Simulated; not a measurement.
# CdSn2O3: what a guessed cell relaxes into, part 3 of 3

The task: take a trial cell of CdSn2O3 to zero force and stress.

DFT PBE, scalar-relativistic, plane waves, PAW. Earlier steps stand in the parts before.

**4. Final relaxation**

The end of the coarse run is made exact in the group found at a tolerance of 0.06 Å and reduced to its primitive cell.

input.yaml

```yaml
crystal:
  lattice:
    - [5.9527663722, 0.0, 0.0]
    - [-2.9763831861, 5.1552469012, 0.0]
    - [0.0, 0.0, 6.2134161117]
  atoms:
    - { symbol: Cd, position: [0.0, 0.0, 0.5] }
    - { symbol: Cd, position: [0.0, 0.0, 0.0] }
    - { symbol: Sn, position: [0.6666666667, 0.3333333333, 0.5] }
    - { symbol: Sn, position: [0.3333333333, 0.6666666667, 0.5] }
    - { symbol: Sn, position: [0.6666666667, 0.3333333333, 0.0] }
    - { symbol: Sn, position: [0.3333333333, 0.6666666667, 0.0] }
    - { symbol: O, position: [0.0, 0.31744521, 0.75] }
    - { symbol: O, position: [0.68255479, 0.68255479, 0.75] }
    - { symbol: O, position: [0.31744521, 0.0, 0.75] }
    - { symbol: O, position: [0.31744521, 0.31744521, 0.25] }
    - { symbol: O, position: [0.0, 0.68255479, 0.25] }
    - { symbol: O, position: [0.68255479, 0.0, 0.25] }
basis:
  ecutwfc: 420
kpoints:
  mp_grid: { grid: [6, 6, 6] }
hamiltonian:
  xc: pbe
scf:
  occupations: { method: gaussian, width: 0.1 }
output:
  forces: true
  stress: true
  eigenvalues: true
relax:
  adjacent_minimum: "off"
  f_tol: 0.01
  max_steps: 80
  cell: { stress_tol: 0.05 }
```

Command:

```sh
> dft run input.yaml --threads 1 --pin off --max-ram 2560MiB --backend cpu --events-out ev --progress --plain --runs-dir out
```

Log:

```text
Warning: RAYON_NUM_THREADS=1 ignored (pool sized by the plan → 1); use --threads N
Engine: dft, x86_64-unknown-linux-gnu
Pseudopotentials: kind: paw
Pseudopotential: Cd, paw, valence charge 20, recommended cutoff 420 eV (normal), Cd.paw
Pseudopotential: Sn, paw, valence charge 14, recommended cutoff 420 eV (normal), Sn.paw
Pseudopotential: O, paw, valence charge 6, recommended cutoff 420 eV (normal), O.paw
Functional definition: PBE
  parameter kappa = 0.804
  parameter beta = 0.06672455060314922
  exchange = pbe_x(kappa = kappa, mu = beta*pi^2/3)
  correlation = pbe_c(beta = beta)
Crystal: 12 atoms, lattice volume = 190.677 Å³
Basis set: ecut = 420 eV, 3753 PW (Γ), exchange–correlation on 80×80×90 points (8 copies of the dense FFT grid, shifted against one another)
Bands: 80, of which v1, the nominal top of the filled ones, is band 66 counted from 1 (65 counted from 0)
Symmetry: 24 space group operations
Space group: P63/mcm (ITA 193), of the structure as read, at distance tolerance 5.8e-5 Å
k-points: 28 of 216
Non-local potential: Cd, projectors of the file, l = 0: 3, l = 1: 2, l = 2: 2, l = 3: 1
Non-local potential: Sn, projectors of the file, l = 0: 2, l = 1: 2, l = 2: 2, l = 3: 2
Non-local potential: O, projectors of the file, l = 0: 2, l = 1: 2, l = 2: 1
PAW form: soft (Blöchl's): semilocal exchange-correlation on the pseudo side does not see the compensation charge
PAW one-centre angular grid: Cd, 590 points (default); XC on 64 Gauss nodes
PAW one-centre angular grid: Sn, 590 points (default); XC on 64 Gauss nodes
PAW one-centre angular grid: O, 110 points (default); XC on 64 Gauss nodes
Initial density: superposition of atomic densities (neutral atoms: chi_scale 0, normalization atom), corrected by the library's trained network
Initial wavefunctions: pseudopotential atomic-orbital guess
Functional: x = pbe(κ = 0.804, μ = 0.2195149727645171), c = pbe(β = 0.06672455060314922)
SCF iter   1: F=—  HF=-44004.537087 eV  |F-HF|=—  |Δ(HF+E_count)|=         —  Δρ=2.68e-3  dr2=7.62e-3  ethr=1.77e-3  ⟨swp⟩=5.7  Hψ=7992  notcnv=0  defer=29
preconditioner: auto → Kerker (q_TF=auto, 2.566 Å⁻¹)  [metal: Δε(μ)=0.090 eV  Ē_g=15.828 eV  σ=0.100 eV  W_gap=0.47  n_scr=58 (ndim 8)  ℏωp=29.0 eV  f_vac=0.009  D(μ)=1.36/eV (n_scr^D=2)]
SCF iter   2: F=—  HF=-44004.537088 eV  |F-HF|=—  |Δ(HF+E_count)|=   9.33e-7  Δρ=1.33e-3  dr2=2.06e-3  ethr=5.77e-6  ⟨swp⟩=2.0  Hψ=3571  notcnv=0  defer=33
SCF iter   3: F=—  HF=-44004.537622 eV  |F-HF|=—  |Δ(HF+E_count)|=   5.34e-4  Δρ=2.55e-4  dr2=1.31e-4  ethr=1.56e-6  ⟨swp⟩=2.0  Hψ=2568  notcnv=0  defer=33
SCF iter   4: F=—  HF=-44004.537710 eV  |F-HF|=—  |Δ(HF+E_count)|=   8.81e-5  Δρ=8.28e-5  dr2=1.29e-5  ethr=9.91e-8  ⟨swp⟩=2.1  Hψ=3160  notcnv=0  defer=33
SCF iter   5: F=—  HF=-44004.537779 eV  |F-HF|=—  |Δ(HF+E_count)|=   6.86e-5  Δρ=2.87e-5  dr2=1.35e-6  ethr=9.81e-9  ⟨swp⟩=2.1  Hψ=3844  notcnv=0  defer=33
SCF iter   6: F=—  HF=-44004.537779 eV  |F-HF|=—  |Δ(HF+E_count)|=   2.99e-7  Δρ=8.12e-6  dr2=2.09e-7  ethr=1.02e-9  ⟨swp⟩=2.0  Hψ=3775  notcnv=0  defer=33
SCF iter   7: F=-44004.537779 eV  HF=-44004.537779 eV  |F-HF|=2.56e-9  |Δ(HF+E_count)|=   8.83e-8  Δρ=2.84e-6  dr2=1.72e-8  ethr=7.58e-11  ⟨swp⟩=9.6  Hψ=9218  notcnv=0
SCF 1 converged in 7 iterations: F = -44004.537779 eV  dr2 = 1.72e-8
relax step   1: F+E_penalty+E_count = -44004.53777900 eV  Δ(F+E_penalty+E_count) = +0.000e0 eV  max|allowed force component| = 2.698e-2 eV/Å  Δτ_max = 0.0000 Å  P = +0.109 GPa  Ω = 190.677 Å³  (7 SCF iters, dr2 threshold 1.00e-7 eV, accepted)
Crystal: 12 atoms, lattice volume = 191.443 Å³
Initial density: handed on by an earlier stage of this run
Initial wavefunctions: those handed on with the density
iter 1 solved again at ethr=5.81e-7 eV; its pass at ethr=3.10e-3 eV (dr2=7.67e-4 eV) is discarded
SCF iter   1: F=—  HF=-44004.536563 eV  |F-HF|=—  |Δ(HF+E_count)|=         —  Δρ=8.27e-4  dr2=8.44e-4  ethr=5.81e-7  ⟨swp⟩=2.1  Hψ=10247  notcnv=0
preconditioner: auto → LDOS  [insulator: Δε(μ)=0.117 eV  Ē_g=15.804 eV  σ=0.100 eV  W_gap=0.58  n_scr=58 (ndim 8)  ℏωp=28.9 eV  f_vac=0.010  D(μ)=1.14/eV (n_scr^D=2)  ε∞_Penn≈4.3  β→1.0]
SCF iter   2: F=—  HF=-44004.536544 eV  |F-HF|=—  |Δ(HF+E_count)|=   1.98e-5  Δρ=6.40e-4  dr2=7.38e-4  ethr=5.81e-7  ⟨swp⟩=2.0  Hψ=3306  notcnv=0
SCF iter   3: F=—  HF=-44004.536396 eV  |F-HF|=—  |Δ(HF+E_count)|=   1.48e-4  Δρ=2.24e-4  dr2=8.66e-5  ethr=5.59e-7  ⟨swp⟩=2.0  Hψ=3284  notcnv=0
SCF iter   4: F=—  HF=-44004.536452 eV  |F-HF|=—  |Δ(HF+E_count)|=   5.57e-5  Δρ=3.27e-5  dr2=1.81e-6  ethr=6.56e-8  ⟨swp⟩=2.0  Hψ=2663  notcnv=0
SCF iter   5: F=-44004.536451 eV  HF=-44004.536451 eV  |F-HF|=2.52e-9  |Δ(HF+E_count)|=   2.96e-7  Δρ=5.83e-6  dr2=3.48e-8  ethr=9.86e-11  ⟨swp⟩=4.5  Hψ=8925  notcnv=0
SCF 2 converged in 5 iterations: F = -44004.536451 eV  dr2 = 3.48e-8
relax step   2: F+E_penalty+E_count = -44004.53645137 eV  Δ(F+E_penalty+E_count) = +1.328e-3 eV  max|allowed force component| = 2.764e-3 eV/Å  Δτ_max = 0.0055 Å  P = -0.149 GPa  Ω = 191.443 Å³  energy of the carried Pulay correction = -1.945e-3 eV  (5 SCF iters, dr2 threshold 1.30e-7 eV, accepted)
Crystal: 12 atoms, lattice volume = 190.930 Å³
iter 1 solved again at ethr=6.70e-8 eV; its pass at ethr=3.10e-3 eV (dr2=8.85e-5 eV) is discarded
SCF iter   1: F=—  HF=-44004.538321 eV  |F-HF|=—  |Δ(HF+E_count)|=         —  Δρ=2.43e-4  dr2=7.77e-5  ethr=6.70e-8  ⟨swp⟩=3.0  Hψ=10137  notcnv=0
preconditioner: auto → Resta (q_TF=auto, 2.566 Å⁻¹)  ε∞=4.3  [insulator: Δε(μ)=0.119 eV  Ē_g=15.816 eV  σ=0.100 eV  W_gap=0.60  n_scr=58 (ndim 8)  ℏωp=28.9 eV  f_vac=0.010  D(μ)=1.26/eV (n_scr^D=2)  ε∞_Penn≈4.3]
SCF iter   2: F=—  HF=-44004.538313 eV  |F-HF|=—  |Δ(HF+E_count)|=   7.49e-6  Δρ=1.33e-4  dr2=2.53e-5  ethr=5.89e-8  ⟨swp⟩=1.0  Hψ=2240  notcnv=0
SCF iter   3: F=—  HF=-44004.538308 eV  |F-HF|=—  |Δ(HF+E_count)|=   4.91e-6  Δρ=1.51e-5  dr2=3.45e-7  ethr=1.92e-8  ⟨swp⟩=2.1  Hψ=3032  notcnv=0
iter 4 did not close the SCF: its close was put off for the readings that it lacked (scf_convergence_deferred on its scf_iter line)
SCF iter   4: F=-44004.538308 eV  HF=-44004.538308 eV  |F-HF|=7.64e-10  |Δ(HF+E_count)|=   1.29e-7  Δρ=5.99e-6  dr2=4.43e-8  ethr=2.62e-10  ⟨swp⟩=2.6  Hψ=4088  notcnv=0
iter 5 did not close the SCF: its close was put off for the readings that it lacked (scf_convergence_deferred on its scf_iter line)
SCF iter   5: F=-44004.538308 eV  HF=-44004.538308 eV  |F-HF|=5.09e-11  |Δ(HF+E_count)|=   1.18e-8  Δρ=1.35e-6  dr2=2.78e-9  ethr=3.36e-11  ⟨swp⟩=2.0  Hψ=4060  notcnv=0
SCF iter   6: F=-44004.538308 eV  HF=-44004.538308 eV  |F-HF|=1.09e-10  |Δ(HF+E_count)|=  6.84e-10  Δρ=2.11e-7  dr2=1.03e-10  ethr=2.11e-12  ⟨swp⟩=1.7  Hψ=6575  notcnv=0
SCF 3 converged in 6 iterations: F = -44004.538308 eV  dr2 = 1.03e-10
relax step   3: F+E_penalty+E_count = -44004.53830848 eV  Δ(F+E_penalty+E_count) = -1.857e-3 eV  max|allowed force component| = 5.197e-3 eV/Å  Δτ_max = 0.0007 Å  P = +0.061 GPa  Ω = 190.930 Å³  energy of the carried Pulay correction = -6.426e-4 eV  (6 SCF iters, dr2 threshold 1.52e-7 eV, accepted)
Crystal: 12 atoms, lattice volume = 191.050 Å³
iter 1 solved again at ethr=6.27e-9 eV; its pass at ethr=3.10e-3 eV (dr2=8.28e-6 eV) is discarded
SCF iter   1: F=—  HF=-44004.538033 eV  |F-HF|=—  |Δ(HF+E_count)|=         —  Δρ=7.54e-5  dr2=6.04e-6  ethr=6.27e-9  ⟨swp⟩=2.0  Hψ=8854  notcnv=0
preconditioner: auto → LDOS  [insulator: Δε(μ)=0.119 eV  Ē_g=15.812 eV  σ=0.100 eV  W_gap=0.60  n_scr=58 (ndim 8)  ℏωp=28.9 eV  f_vac=0.010  D(μ)=1.26/eV (n_scr^D=2)  ε∞_Penn≈4.3  β→1.0]
SCF iter   2: F=—  HF=-44004.538039 eV  |F-HF|=—  |Δ(HF+E_count)|=   6.14e-6  Δρ=6.07e-5  dr2=4.88e-6  ethr=4.57e-9  ⟨swp⟩=2.0  Hψ=4035  notcnv=0
SCF iter   3: F=—  HF=-44004.538037 eV  |F-HF|=—  |Δ(HF+E_count)|=   1.45e-6  Δρ=1.09e-5  dr2=1.84e-7  ethr=3.70e-9  ⟨swp⟩=2.0  Hψ=4032  notcnv=0
SCF iter   4: F=-44004.538037 eV  HF=-44004.538037 eV  |F-HF|=8.73e-11  |Δ(HF+E_count)|=   3.54e-8  Δρ=1.52e-6  dr2=3.09e-9  ethr=9.44e-12  ⟨swp⟩=3.1  Hψ=8243  notcnv=0
SCF 4 converged in 4 iterations: F = -44004.538037 eV  dr2 = 3.09e-9
relax step   4: F+E_penalty+E_count = -44004.53803724 eV  Δ(F+E_penalty+E_count) = +2.712e-4 eV  max|allowed force component| = 1.081e-3 eV/Å  Δτ_max = 0.0007 Å  P = -0.005 GPa  Ω = 191.050 Å³  energy of the carried Pulay correction = -9.480e-4 eV  (4 SCF iters, dr2 threshold 1.25e-8 eV, accepted)
Initial wavefunctions: pseudopotential atomic-orbital guess (no wavefunctions were taken with the density)
iter 1 solved again at ethr=3.10e-8 eV; its pass at ethr=3.10e-3 eV (dr2=4.09e-5 eV) is discarded
SCF iter   1: F=—  HF=-44004.538789 eV  |F-HF|=—  |Δ(HF+E_count)|=         —  Δρ=2.82e-5  dr2=1.35e-7  ethr=3.10e-8  ⟨swp⟩=4.1  Hψ=14222  notcnv=0
preconditioner: auto → LDOS  [insulator: Δε(μ)=0.119 eV  Ē_g=15.813 eV  σ=0.100 eV  W_gap=0.60  n_scr=58 (ndim 8)  ℏωp=28.9 eV  f_vac=0.010  D(μ)=1.26/eV (n_scr^D=2)  ε∞_Penn≈4.3  β→1.0]
SCF iter   2: F=—  HF=-44004.538875 eV  |F-HF|=—  |Δ(HF+E_count)|=   8.63e-5  Δρ=8.76e-6  dr2=1.16e-7  ethr=1.02e-10  ⟨swp⟩=2.4  Hψ=4053  notcnv=0
SCF iter   3: F=—  HF=-44004.538875 eV  |F-HF|=—  |Δ(HF+E_count)|=   3.04e-8  Δρ=4.73e-6  dr2=3.63e-8  ethr=8.81e-11  ⟨swp⟩=2.0  Hψ=3306  notcnv=0
SCF iter   4: F=—  HF=-44004.538875 eV  |F-HF|=—  |Δ(HF+E_count)|=   4.83e-9  Δρ=1.68e-6  dr2=4.56e-9  ethr=2.75e-11  ⟨swp⟩=2.0  Hψ=2509  notcnv=0
SCF iter   5: F=—  HF=-44004.538875 eV  |F-HF|=—  |Δ(HF+E_count)|=  3.78e-10  Δρ=3.23e-7  dr2=1.61e-10  ethr=3.45e-12  ⟨swp⟩=2.0  Hψ=2633  notcnv=0
SCF iter   6: F=-44004.538875 eV  HF=-44004.538875 eV  |F-HF|=1.46e-11  |Δ(HF+E_count)|=  7.28e-12  Δρ=3.57e-8  dr2=1.57e-12  ethr=1.00e-12  ⟨swp⟩=5.1  Hψ=7347  notcnv=0
SCF 5 converged in 6 iterations: F = -44004.538875 eV  dr2 = 1.57e-12
relax step   5: F+E_penalty+E_count = -44004.53887488 eV  Δ(F+E_penalty+E_count) = -8.376e-4 eV  max|allowed force component| = 8.873e-4 eV/Å  Δτ_max = 0.0000 Å  P = +0.004 GPa  Ω = 191.050 Å³  stress off target by 1.74e-2 GPa  SCF on the basis re-selected at this cell (its energy is not comparable with the rows above)  (6 SCF iters)
basis re-selected at this cell: Δ(F+E_penalty+E_count) = -8.376e-4 eV, ΔP = +0.009 GPa vs the last step (what re-selecting the basis moved, of the pressure what is left beyond the Pulay correction that the steps carried, after the strain that the cell walked since its last selection, with what the two solves' SCF thresholds leave and, on support functions, any second-order correction that the steps lacked; it is no measure of the basis error at this ecutwfc). This SCF's stress stands 1.74e-2 GPa from its target on what of the cell is left free (relax.cell.stress_tol is 5.00e-2 GPa) and its largest allowed force component is 8.87e-4 eV/Å (relax.f_tol is 1.00e-2 eV/Å): within both
SCF converged after 6 iterations
Free energy (F): -44004.538875 eV
Harris-Foulkes:  -44004.538875 eV  (|F-HF|=1.46e-11)
Internal energy: -44004.532589 eV  (E = F + TS)
E sigma→0 (E₀):  -44004.535732 eV
Entropy (-TS):   -0.006285 eV (-0.524 meV/atom)
Fermi energy:    11.130009 eV
--- Per-component energies (eV) ---
  E_band       = -1123.906568
  E_kinetic    = 2787.379064
  E_local      = -11480.989102  (includes V_loc(G=0)·N_el)
  E_nonlocal   = 226.460873
  E_hartree    = 5711.462952
  E_xc         = -2329.178713
  E_vxc        = -1393.530650  (∫ρ·V_xc dr)
  E_paw        = -25640.914330  (= ΣΔE_a)
  E_vpaw       = -2686.166582  (= ΣTr[D̂ρ^β])
  E_aug_tail   = 0.013997  (compensation charges beyond the density's cutoff)
  E_ewald      = -13278.767331
  E_smearing   = -0.006285  (= −TS)
  E_closure    = -0.000000  (closes the sum)
  Σ components = -44004.538875   (vs F -44004.538875, Δ=0.00e0)
--- Forces (eV/Å), atoms counted from 1 ---
  atom   1  Cd     0.00000000    -0.00000000     0.00000000
  atom   2  Cd    -0.00000000     0.00000000     0.00000000
  atom   3  Sn    -0.00000000     0.00000000     0.00000000
  atom   4  Sn     0.00000000    -0.00000000     0.00000000
  atom   5  Sn     0.00000000     0.00000000     0.00000000
  atom   6  Sn    -0.00000000    -0.00000000     0.00000000
  atom   7  O     -0.00044363     0.00076839    -0.00000000
  atom   8  O     -0.00044363    -0.00076839    -0.00000000
  atom   9  O      0.00088726     0.00000000    -0.00000000
  atom  10  O      0.00044363     0.00076839     0.00000000
  atom  11  O      0.00044363    -0.00076839     0.00000000
  atom  12  O     -0.00088726    -0.00000000     0.00000000
  max |Σ_I F_I| component: 1.21e-17 eV/Å
--- Stress (GPa, compression-positive) ---
        0.015243      -0.000000      -0.000000
       -0.000000       0.015243      -0.000000
       -0.000000      -0.000000      -0.017437
  P = ⅓ Tr σ = 0.0043 GPa (0.043 kbar)
--- Band table (eV; the first three rows and the last of 28) ---
  k-point 0: bands = ["-91.1064", "-91.1053", "-52.2083", "-52.2083", "-52.2066", "-52.2066", "-52.1763", "-52.1549", "-10.7653", "-10.7236", "-10.6812", "-10.6812", "-10.6083", "-10.6083", "-10.5823", "-10.5823", "-10.5634", "-10.5634", "-10.5570", "-10.5570", "-10.5296", "-10.5296", "-10.4982", "-10.4982", "-10.4756", "-10.4756", "-10.4692", "-10.4128", "-7.2980", "-6.7700", "-6.5585", "-6.5585", "-6.3830", "-6.3830", "2.0679", "2.3723", "2.5539", "2.5539", "2.6693", "2.6693", "2.8980", "2.8980", "3.0696", "3.0725", "3.0725", "3.6887", "3.7981", "6.1046", "6.3509", "6.6884", "6.8231", "6.8231", "6.8576", "6.8576", "7.0259", "7.0259", "7.3501", "7.3501", "7.5929", "7.7739", "8.3377", "8.3377", "8.7623", "8.7623", "10.1325", "11.0514", "11.3769", "13.5359", "13.5359", "13.9896", "13.9896", "14.1246", "14.2698", "14.3191", "14.3191", "14.6942", "15.5732", "15.5732", "17.8673", "18.7183"]
  k-point 1: bands = ["-91.1063", "-91.1054", "-52.2082", "-52.2082", "-52.2067", "-52.2067", "-52.1748", "-52.1563", "-10.7455", "-10.7030", "-10.6703", "-10.6703", "-10.6018", "-10.6018", "-10.5808", "-10.5808", "-10.5646", "-10.5646", "-10.5554", "-10.5554", "-10.5310", "-10.5310", "-10.5094", "-10.5094", "-10.4891", "-10.4836", "-10.4836", "-10.4339", "-7.2657", "-6.8088", "-6.5459", "-6.5459", "-6.3939", "-6.3939", "2.1233", "2.4068", "2.5883", "2.5883", "2.6839", "2.6839", "2.8848", "2.8848", "3.0402", "3.0402", "3.1709", "3.6980", "3.7639", "5.5199", "6.2010", "6.3718", "6.4516", "6.4516", "6.5530", "6.5530", "7.4973", "7.4973", "7.6999", "7.6999", "8.1655", "8.2881", "8.3931", "8.3931", "8.7386", "8.7386", "10.1192", "11.2830", "11.3388", "13.3245", "13.3245", "13.4377", "13.4377", "14.2163", "14.2545", "14.6918", "14.7689", "14.7689", "15.5846", "15.5846", "17.6184", "18.1248"]
  k-point 2: bands = ["-91.1061", "-91.1056", "-52.2079", "-52.2079", "-52.2070", "-52.2070", "-52.1709", "-52.1602", "-10.6915", "-10.6467", "-10.6408", "-10.6408", "-10.5906", "-10.5906", "-10.5740", "-10.5740", "-10.5674", "-10.5674", "-10.5516", "-10.5516", "-10.5435", "-10.5374", "-10.5374", "-10.5332", "-10.5332", "-10.5048", "-10.5048", "-10.4913", "-7.1755", "-6.9122", "-6.5121", "-6.5121", "-6.4243", "-6.4243", "2.2638", "2.4557", "2.6809", "2.6809", "2.7237", "2.7237", "2.8487", "2.8487", "2.9508", "2.9508", "3.4752", "3.7047", "3.7076", "4.6810", "5.9236", "5.9569", "6.1670", "6.1670", "6.2292", "6.2292", "8.0111", "8.0111", "8.0843", "8.0843", "8.5501", "8.5501", "8.6865", "8.6865", "8.8248", "9.3927", "9.8990", "10.9670", "12.1968", "12.8509", "12.8509", "12.8922", "12.8922", "13.9883", "14.6972", "14.7432", "15.1772", "15.1772", "15.5583", "15.5583", "16.0217", "16.9236"]
  k-point 27: bands = ["-91.1059", "-91.1059", "-52.2075", "-52.2075", "-52.2075", "-52.2075", "-52.1656", "-52.1656", "-10.6334", "-10.6334", "-10.6071", "-10.6071", "-10.6071", "-10.6071", "-10.5872", "-10.5872", "-10.5675", "-10.5675", "-10.5675", "-10.5675", "-10.5451", "-10.5451", "-10.5451", "-10.5451", "-10.5306", "-10.5306", "-10.4991", "-10.4991", "-6.6882", "-6.6882", "-6.6882", "-6.6882", "-6.6197", "-6.6197", "2.4800", "2.4800", "2.4800", "2.4800", "2.7579", "2.7579", "2.8387", "2.8387", "2.8387", "2.8387", "3.8600", "3.8600", "3.8600", "3.8600", "5.4729", "5.4729", "7.1045", "7.1045", "7.1045", "7.1045", "7.3113", "7.3113", "7.9336", "7.9336", "8.1836", "8.1836", "8.1836", "8.1836", "9.9670", "9.9670", "9.9670", "9.9670", "11.9114", "11.9114", "14.4702", "14.4702", "14.4702", "14.4702", "14.9619", "14.9619", "14.9619", "14.9619", "15.1683", "15.1683", "16.8262", "16.8262"]
--- Relaxed structure (4 steps of the walk, 4 accepted, 1 SCFs on fresh bases) ---
  F+E_penalty+E_count = -44004.53887488 eV   max|allowed force component| = 8.873e-4 eV/Å   (the final SCF, on the basis selected at the relaxed cell)
  cell:  # Å, volume = 191.0500 Å³
    - [5.965699804653708, -2.390237124339209e-33, 2.3348434114373442e-20]
    - [-2.982849902326854, 5.1664475821819735, -1.1674217057187037e-20]
    - [2.4370776146294128e-20, -3.8116479109316777e-34, 6.198599297249121]
  atoms:
    - { symbol: Cd, position: [-2.691795364851406e-21, -1.752586884250647e-20, 0.5] }
    - { symbol: Cd, position: [-2.691795364851401e-21, -1.752586884250648e-20, 2.704105484922407e-36] }
    - { symbol: Sn, position: [0.6666666666666667, 0.3333333333333333, 0.5] }
    - { symbol: Sn, position: [0.3333333333333333, 0.6666666666666667, 0.5] }
    - { symbol: Sn, position: [0.6666666666666667, 0.3333333333333333, 5.679988703173293e-35] }
    - { symbol: Sn, position: [0.3333333333333333, 0.6666666666666667, -5.42824955264098e-35] }
    - { symbol: O, position: [-5.551421509345476e-17, 0.3165248607383192, 0.75] }
    - { symbol: O, position: [0.6834751392616806, 0.6834751392616806, 0.75] }
    - { symbol: O, position: [0.3165248607383193, -1.7525868842506625e-20, 0.75] }
    - { symbol: O, position: [0.31652486073831926, 0.3165248607383192, 0.25] }
    - { symbol: O, position: [-1.0212873989771836e-21, 0.6834751392616806, 0.25] }
    - { symbol: O, position: [0.6834751392616806, -1.7525868842506378e-20, 0.25] }
```

Run time: 4 min. Hardware: 1 thread of Intel Xeon at 2.50GHz (Skylake/Cascade Lake), shared host; peak memory 0.68 GiB.

Relaxation path:

```
step  E - E(step 1) (eV/cell)  largest force component (eV/Å)  pressure (GPa)  volume (Å³)
   1                   0.0000                          0.0270            0.11       190.68
   2                   0.0013                          0.0028           -0.15       191.44
   3                  -0.0005                          0.0052            0.06       190.93
   4                  -0.0003                          0.0011            0.00       191.05
   5                  -0.0011                          0.0009            0.00       191.05
```

Step 1 is the start. Step 5 repeats the geometry before it on a plane-wave basis chosen anew for that cell, so its energy need not be comparable with the rows above.

|  | before | after | change |
| --- | --- | --- | --- |
| a (Å) | 5.953 | 5.966 | +0.2 % |
| b (Å) | 5.953 | 5.966 | +0.2 % |
| c (Å) | 6.213 | 6.199 | -0.2 % |
| volume (Å³/atom) | 15.89 | 15.92 | +0.2 % |
| shortest distance (Å) | 2.446 | 2.443 | -0.1 % |
| space group (0.01 Å) | P6_3/mcm | P6_3/mcm | same |

Forces and stress were held to the start's 24 operations: a distortion of lower symmetry was not tested.

**5. Summary of results**

What follows sums up all 3 parts. Changes of volume or cell count from the first structure of part 1.

| quantity | value |
| --- | --- |
| symmetry at the end (tolerance 0.05 Å) | space group P6_3/mcm (No. 193) |
| conventional cell | a = 5.966 Å, b = 5.966 Å, c = 6.199 Å, α = 90.00°, β = 90.00°, γ = 120.00° |
| volume | 15.92 Å³/atom |
| energy over the elements (uncorrected; H, N, O, F and Cl as molecules), grey Sn | -0.75 eV/atom |
| gap on the mesh | none (metal) |

In words: The space group P6_3/mcm (No. 193) is kept, and the volume per atom grows by 8.7 % from the first guess. It lies below the elements, which doesn't yet make it stable: competing phases were not computed in this session. No finished test with a distortion of lower symmetry is shown, so the end may be a saddle point.
